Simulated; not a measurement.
# TiSeS: a trial structure relaxed, part 2 of 2

Where does this trial cell of TiSeS go when cell and atoms are let free?

DFT PBE, scalar-relativistic, plane waves, PAW.

**4. Final relaxation**

The end of the coarse run is made exact in the group found at a tolerance of 0.06 Å and reduced to its primitive cell.

The input, input.yaml:

```yaml
crystal:
  lattice:
    - [3.8769012637, 0.0, 0.0]
    - [0.0, 3.8769012637, 0.0]
    - [0.0, 0.0, 4.8633662841]
  atoms:
    - { symbol: Ti, position: [0.0, 0.0, 0.0], spin: 1.53 }
    - { symbol: Se, position: [0.0, 0.0, 0.5] }
    - { symbol: S, position: [0.5, 0.5, 0.5] }
basis:
  ecutwfc: 420
kpoints:
  mp_grid: { grid: [12, 12, 10] }
hamiltonian:
  xc: pbe
scf:
  occupations: { method: gaussian, width: 0.1 }
output:
  forces: true
  stress: true
  eigenvalues: true
  populations: true
  write_density: true
  write_potential: true
  elf: true
  volumetric_format: npy
magnetization:
  spin_polarized: true
relax:
  adjacent_minimum: "off"
  f_tol: 0.01
  max_steps: 80
  cell: { stress_tol: 0.05 }
```

Launch:

```
> dft run input.yaml --threads 1 --pin off --max-ram 2560MiB --backend cpu --events-out ev --progress --plain --runs-dir out
```

Output, cut to the lines that bear on the results:

```text
Warning: RAYON_NUM_THREADS=1 ignored (pool sized by the plan → 1); use --threads N
[...]
Pseudopotentials: kind: paw
Pseudopotential: Ti, paw, valence charge 12, recommended cutoff 420 eV (normal), Ti.paw
Pseudopotential: Se, paw, valence charge 16, recommended cutoff 420 eV (normal), Se.paw
Pseudopotential: S, paw, valence charge 6, recommended cutoff 420 eV (normal), S.paw
Functional definition: PBE
[...]
Crystal: 3 atoms, lattice volume = 73.098 Å³
Basis set: ecut = 420 eV, 1457 PW (Γ), exchange–correlation on 54×54×72 points (8 copies of the dense FFT grid, shifted against one another)
Bands: 22, of which v1, the nominal top of the filled ones, is band 17 counted from 1 (16 counted from 0)
Symmetry: 16 space group operations
Space group: P4/mmm (ITA 123), of the structure as read, at distance tolerance 4.2e-5 Å
[...]
--- Stress (GPa, compression-positive) ---
        0.008705       0.000000       0.000000
        0.000000       0.008705       0.000000
        0.000000       0.000000      -0.007859
  P = ⅓ Tr σ = 0.0032 GPa (0.032 kbar)
--- Band table (eV; the first three rows and the last of 336) ---
[... band rows left out ...]
[...]
--- Relaxed structure (2 steps of the walk, 2 accepted, 1 SCFs on fresh bases) ---
  F+E_penalty+E_count = -8869.26509822 eV   max|allowed force component| = 1.315e-30 eV/Å   (the final SCF, on the basis selected at the relaxed cell)
  cell:  # Å, volume = 73.0640 Å³
    - [3.876643425577293, 0.0, 0.0]
    - [0.0, 3.876643425577293, 0.0]
    - [0.0, 0.0, 4.8617388929359]
  atoms:
    - { symbol: Ti, position: [-2.5873460386875247e-37, -7.762038116062574e-37, 0.0] }
    - { symbol: Se, position: [2.0698768309500197e-36, 0.0, 0.5] }
    - { symbol: S, position: [0.5, 0.5, 0.5] }
--- Löwdin populations: 3 sites ---
  site symbol       q [e]    m [muB]
     0     Ti     11.3754     2.1276
     1     Se     16.0499    -0.1202
     2      S      6.3917     0.0436
  spilling = 0.005382 (of n_electrons = 34.000000)
```

Wall time 2 min (1 thread of Intel Xeon at 2.70GHz, shared host); peak memory 0.72 GiB.

The steps of the relaxation:

| step | E - E(step 1) (eV/cell) | largest force component (eV/Å) | pressure (GPa) | volume (Å³) |
| --- | --- | --- | --- | --- |
| 1 | 0.0000 | 0.0000 | -0.03 | 73.10 |
| 2 | 0.0000 | 0.0000 | 0.00 | 73.06 |
| 3 | 0.0000 | 0.0000 | 0.00 | 73.06 |

Step 1 is the start. Step 3 repeats the geometry before it on a plane-wave basis chosen anew for that cell, so its energy need not be comparable with the rows above.

|  | before | after | change |
| --- | --- | --- | --- |
| a (Å) | 3.877 | 3.877 | 0.0 % |
| b (Å) | 3.877 | 3.877 | 0.0 % |
| c (Å) | 4.863 | 4.862 | 0.0 % |
| volume (Å³/atom) | 24.37 | 24.35 | 0.0 % |
| shortest distance (Å) | 2.432 | 2.431 | 0.0 % |
| space group (0.01 Å) | P4/mmm | P4/mmm | same |

The run keeps the 16 symmetry operations of the start, so it could not have lowered the symmetry.

Site by site:

```csv
atom,moment in the atom's sphere (μB),Löwdin electrons
Ti1,1.39,11.38
Se2,-0.06,16.05
S3,0.04,6.39
```

The Löwdin counts miss 0.18 of the 34 electrons, which the atomic orbitals do not span, so they are no charges.

Density in a lattice plane of the grid's cell (edges 3.88 and 4.86 Å, at 0.000 of the third edge), which holds Ti and Se.

Ten even steps from '0' (0.04 e/Å³) to '9' (41.50 e/Å³):
```
22100000000000000012
11000000000000000001
00000000000000000000
00000000000000000000
00000000000000000000
00000000000000000000
00000000000000000000
11000000000000000001
64100000000000000014
97200000000000000027
64100000000000000014
11000000000000000001
00000000000000000000
00000000000000000000
00000000000000000000
00000000000000000000
00000000000000000000
11000000000000000001
22100000000000000012
22100000000000000012
```
Columns run along the first of these edges and rows up along the second, over one cell in 20 and 20 even steps from the bottom left corner. Atoms in the plane (fractional): Ti at (1.00, 0.00), Se at (0.00, 0.50).

ELF in the same plane.

Ten even steps from '0' (0.00) to '9' (0.84):
```
13787422344432247873
66764222233322224676
54432111222221112344
11111221111111221111
55555431100011345555
99988642100012468899
99998752100012578999
78899753100013579988
34688763100013678864
12478863100013688742
34688763100013678864
78899753100013579988
99998752100012578999
99988642100012468899
55555431100011345555
11111221111111221111
54432111222221112344
66764222233322224676
13787422344432247873
00587522345432257850
```
Columns run along the first of these edges and rows up along the second, over one cell in 20 and 20 even steps from the bottom left corner. Atoms in the plane (fractional): Ti at (1.00, 0.00), Se at (0.00, 0.50).

Both are smooth fields of the valence electrons: close to the nuclei they are not physical.

Spin density (up less down) in a lattice plane of the grid's cell (edges 3.88 and 4.86 Å, at 0.000 of the third edge), which holds Ti and Se.

Ten even steps from ' ' (-0.02 e/Å³) to '@' (1.41 e/Å³):
```
##**++==::..                  ..::==++**
------::..                      ..::----
    ....                          ....  
                                        
                                        
                                        
                                        
                                        
                                        
                                        
                                        
                                        
                                        
                                        
                                        
                                        
    ....                          ....  
------::..                      ..::----
##**++==::..                  ..::==++**
@@%%**==::..                  ..::==**%%
```
Columns run along the first of these edges and rows up along the second, over one cell in 20 and 20 even steps from the bottom left corner. Atoms in the plane (fractional): Ti at (1.00, 0.00), Se at (0.00, 0.50).

The highest ELF values outside the cores: 0.90 beside S, off the lines to its neighbours, 0.9 Å from S; 0.85 on the Se–Ti line, 0.9 Å from Se.

**5. A run with other settings**

The input, input.yaml:

```yaml
crystal:
  lattice:
    - [2.7136504, 0.0, 0.0]
    - [0.0, 2.7136504, 0.0]
    - [0.0, 0.0, 3.40321723]
  atoms:
    - { symbol: Ti, position: [0.0, 0.0, 0.0], spin: 1.53 }
    - { symbol: Se, position: [0.0, 0.0, 0.5] }
    - { symbol: S, position: [0.5, 0.5, 0.5] }
basis:
  ecutwfc: 420
kpoints:
  mp_grid: { grid: [12, 12, 10] }
hamiltonian:
  xc: pbe
scf:
  occupations: { method: gaussian, width: 0.1 }
  max_iter: 100
output:
  forces: true
  eigenvalues: true
  stress: true
magnetization:
  spin_polarized: true
```

Launch:

```
> dft run input.yaml --threads 1 --pin off --max-ram 2560MiB --backend cpu --events-out ev --progress --plain --runs-dir out
```

Output, cut to the lines that bear on the results:

```text
Warning: RAYON_NUM_THREADS=1 ignored (pool sized by the plan → 1); use --threads N
[...]
[... 5 set-up lines as earlier in the session ...]
[...]
Crystal: 3 atoms, lattice volume = 25.061 Å³
Basis set: ecut = 420 eV, 503 PW (Γ), exchange–correlation on 40×40×48 points (8 copies of the dense FFT grid, shifted against one another)
Bands: 22, of which v1, the nominal top of the filled ones, is band 17 counted from 1 (16 counted from 0)
[... 1 set-up line as earlier in the session ...]
Space group: P4/mmm (ITA 123), of the structure as read, at distance tolerance 2.9e-5 Å
Magnetic group: BNS 123.339 (UNI 999), of the structure as read, at distance tolerance 2.9e-5 Å
k-points: 168 of 1440
[...]
Starting moments: Σ|m| = 1.53 μB on 1 of 3 sites
[...]
WARN: the starting moments were not kept: the SCF closed with an absolute magnetisation of 6.7e-6 μB, where they sum to 1.53 μB in size (1 site). That is at most 0.1 of that sum. Measured as dr2_m measures the in/out step, that magnetisation stands 8.6e-12 eV from none, at or under the [...]
SCF converged after 12 iterations
Magnetization: 0.0000 μB (17.0000 up, 17.0000 down)
Absolute magnetization: 0.0000 μB (∫|ρ↑−ρ↓|, with the PAW one-centre terms)
Spin contamination: 0.0000 ħ² per cell (⟨S²⟩ above its minimum at these occupations)
Per-site moments (μB) at R_I (Å): [(1.5717177724206353e-6, 0.7019135536875001), (-1.5732449239856177e-7, 0.7019135536875001), (-6.565989715039507e-7, 0.7915217473389548)]
Free energy (F): -8842.043818 eV
[...]
E sigma→0 (E₀):  -8842.040423 eV
Entropy (-TS):   -0.006790 eV (-2.263 meV/atom)
Fermi energy:    29.153827 eV
[...]
--- Forces (eV/Å), atoms counted from 1 ---
  atom   1  Ti     0.00000000     0.00000000     0.00000000
  atom   2  Se    -0.00000000     0.00000000     0.00000000
  atom   3  S      0.00000000     0.00000000     0.00000000
[...]
--- Stress (GPa, compression-positive) ---
      321.971056       0.000000       0.000000
        0.000000     321.971056       0.000000
        0.000000       0.000000     617.209352
  P = ⅓ Tr σ = 420.3838 GPa (4203.838 kbar)
--- Band table (eV; the first three rows and the last of 336) ---
[... band rows left out ...]
[...]
```

Wall time 16 s (1 thread of Intel Xeon at 2.70GHz, shared host); peak memory 0.48 GiB.

**6. A look at that input**

This run ends as converged, with warnings (seeded moment not kept). It gives a pressure of 420 GPa, far from the sound run.

The structure was scaled down until the atoms press into each other. The shortest distance in the input is 1.70 Å, between atoms 1 (Ti) and 2 (Se).

What to do: restore the intended size.

```csv
run,ending,energy change,pressure (GPa),gap (eV),abs. moment (μB),force (eV/Å),cycles,time
step 4,converged,0,0.0,0.00,2.33,0.00,-,2 min
altered,converged,+9.07 eV/atom,420.4,0.00,0.00,0.00,12,16 s
```

Changing the structure moves the energy by +9.07 eV/atom, and the pressure goes from 0.0 to 420.4 GPa and the absolute moment goes from 2.33 to 0.00 μB.

**7. Results**

The summary covers parts 1 to 2. Changes of volume or cell count from the first structure of part 1.

| quantity | value |
| --- | --- |
| symmetry at the end (tolerance 0.05 Å) | space group P4/mmm (No. 123) |
| conventional cell | a = 3.877 Å, b = 3.877 Å, c = 4.862 Å, α = 90.00°, β = 90.00°, γ = 90.00° |
| volume | 24.35 Å³/atom |
| energy over the elements | +0.52 eV/atom |
| gap on the mesh | none (metal) |
| total moment | 2.12 μB/cell |

**Reading.** The symmetry goes from space group Cmmm (No. 65) to space group P4/mmm (No. 123), and the volume per atom grows by 10.2 % from the first guess. The formation energy is positive, so the separate elements lie lower. No finished test with a distortion of lower symmetry is shown, so the end may be a saddle point. Other magnetic orders were not searched.
